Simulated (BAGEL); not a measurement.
**HF/3-21G (density fitting with qzvpp-jkfit) run of GeH2 (SMILES [GeH2])**

What is the vertical ionisation energy of GeH2 at HF/3-21G (density fitting with qzvpp-jkfit)? 

The calculation is run with BAGEL 1.2.2.

4 further runs of the same task are left out: 1 that didn't finish, 3 set aside as unsound or not needed. Runs told in other sessions of the task aren't counted.

### 1 The structure to begin with

GeH2 has 3 atoms, charge 0, and is taken as a singlet. As SMILES, `[GeH2]`. The shape is that of a PBE0-D4/def2-TZVP optimisation.

Bond lengths: Ge1–H2 1.595 Å, Ge1–H3 1.594 Å. Angles: H2–Ge1–H3 90.6°.

### 2 A single-point energy at HF/3-21G (density fitting with qzvpp-jkfit)

Contents of job.json:

```json
{ "bagel" : [

{
  "title" : "molecule",
  "basis" : "3-21g",
  "df_basis" : "qzvpp-jkfit",
  "angstrom" : true,
  "geometry" : [
    { "atom" : "Ge", "xyz" : [      -0.570100,       0.405100,      -0.263700 ] },
    { "atom" : "H", "xyz" : [       0.783000,       0.743600,       0.509000 ] },
    { "atom" : "H", "xyz" : [      -0.212900,      -1.148700,      -0.245300 ] }
  ]
},

{ "title" : "hf" },

{ "title" : "print", "file" : "orbitals.molden", "orbitals" : true }

]}
```

On the command line:

```console
$ BAGEL_NUM_THREADS=1 BAGEL job.json > job.out
```

What it wrote:

```text
* using 1 threads per process

  ===============================================================
  ===============================================================

  *** Geometry ***

  { "atom" : "Ge", "xyz" : [     -1.077333,      0.765528,     -0.498321 ] },
  { "atom" : "H", "xyz" : [      1.479656,      1.405200,      0.961871 ] },
  { "atom" : "H", "xyz" : [     -0.402323,     -2.170728,     -0.463550 ] },

  Number of auxiliary basis functions:      302

  Since a DF basis is specified, we compute 2- and 3-index integrals:
    o Being stored without compression. Storage requirement is 0.002 GB

  Number of basis functions:       26
  Number of electrons      :       34

    * METHOD: MOLECULE                             0.05

  *** RHF ***

  === Nuclear Repulsion ===
    21.4737020281

      * DIIS with orbital gradients will be used.

  === RHF iteration (3-21g) ===
      0      -2066.42015353          0.00568795           0.01
      1      -2066.42830605          0.00151814           0.01
      2      -2066.42891899          0.00023784           0.01
      3      -2066.42894506          0.00006106           0.01
      4      -2066.42894683          0.00000554           0.01
      5      -2066.42894684          0.00000041           0.01
      6      -2066.42894684          0.00000007           0.01
      7      -2066.42894684          0.00000001           0.01
    * SCF iteration converged.

    * Permanent dipole moment:
           (   -0.067814,     0.048296,    -0.031355) a.u.

    * METHOD: HF                                   0.11

    * METHOD: PRINT                                0.00

  ===============================================================
```

Run time: 0.3 s. Hardware: 1 thread of Arm Neoverse V2, shared host.

### 3 The doublet cation at the same level

Contents of job.json:

```json
{ "bagel": [

{
  "title": "molecule",
  "basis": "3-21g",
  "df_basis": "qzvpp-jkfit",
  "angstrom": true,
  "geometry": [
    { "atom": "Ge", "xyz": [      -0.570100,       0.405100,      -0.263700 ] },
    { "atom": "H", "xyz": [       0.783000,       0.743600,       0.509000 ] },
    { "atom": "H", "xyz": [      -0.212900,      -1.148700,      -0.245300 ] }
  ]
},

{ "title": "uhf", "charge": 1, "nopen": 1 },

{ "title": "print", "file": "orbitals.molden", "orbitals": true }

]}
```

On the command line:

```console
$ BAGEL_NUM_THREADS=1 BAGEL job.json > job.out
```

What it wrote:

```text
* using 1 threads per process

  ===============================================================
  ===============================================================

  *** Geometry ***

  { "atom" : "Ge", "xyz" : [     -1.077333,      0.765528,     -0.498321 ] },
  { "atom" : "H", "xyz" : [      1.479656,      1.405200,      0.961871 ] },
  { "atom" : "H", "xyz" : [     -0.402323,     -2.170728,     -0.463550 ] },

  Number of auxiliary basis functions:      302

  Since a DF basis is specified, we compute 2- and 3-index integrals:
    o Being stored without compression. Storage requirement is 0.002 GB

  Number of basis functions:       26
  Number of electrons      :       34

    * METHOD: MOLECULE                             0.04

  *** Open-shell HF ***

  === Nuclear Repulsion ===
    21.4737020281

      * DIIS with orbital gradients will be used.

  === UHF iteration (3-21g) ===
      0      -2066.08147359          0.02083204           0.01
      1      -2066.11917972          0.00542591           0.01
      2      -2066.12118767          0.00195870           0.01
      3      -2066.12154397          0.00049426           0.01
      4      -2066.12156189          0.00004589           0.01
      5      -2066.12156211          0.00000810           0.01
      6      -2066.12156214          0.00000225           0.01
      7      -2066.12156215          0.00000165           0.01
      8      -2066.12156216          0.00000127           0.01
      9      -2066.12156216          0.00000013           0.01
     10      -2066.12156216          0.00000002           0.01
     11      -2066.12156216          0.00000001           0.01
     12      -2066.12156216          0.00000001           0.01
    * SCF iteration converged.

    * S^2 (UHF) is 0.7576

    * Permanent dipole moment:
           (    0.189370,    -0.134531,     0.087597) a.u.

    * METHOD: UHF                                  0.17

    * METHOD: PRINT                                0.00

  ===============================================================
```

Run time: 0.34 s. Hardware: 1 thread of Arm Neoverse V2, shared host.

### 4 What came out

Level: HF/3-21G (density fitting with qzvpp-jkfit).

| quantity | value |
| --- | --- |
| singlet GeH2: total energy | -2066.42895 Eh |
| singlet GeH2: dipole moment | 0.23 D |
| singlet GeH2: HOMO energy | -8.95 eV |
| singlet GeH2: LUMO energy | 0.13 eV |
| singlet GeH2: HOMO–LUMO gap | 9.08 eV |
| doublet cation: total energy | -2066.12156 Eh |
| doublet cation: ⟨S²⟩ | 0.758 |
| vertical ionisation energy (to the doublet cation) | 8.364 eV |

The vertical ionisation energy comes to 8.36 eV (807 kJ/mol). The negative HOMO energy of the first species, 8.95 eV, lies 0.59 eV above that difference.
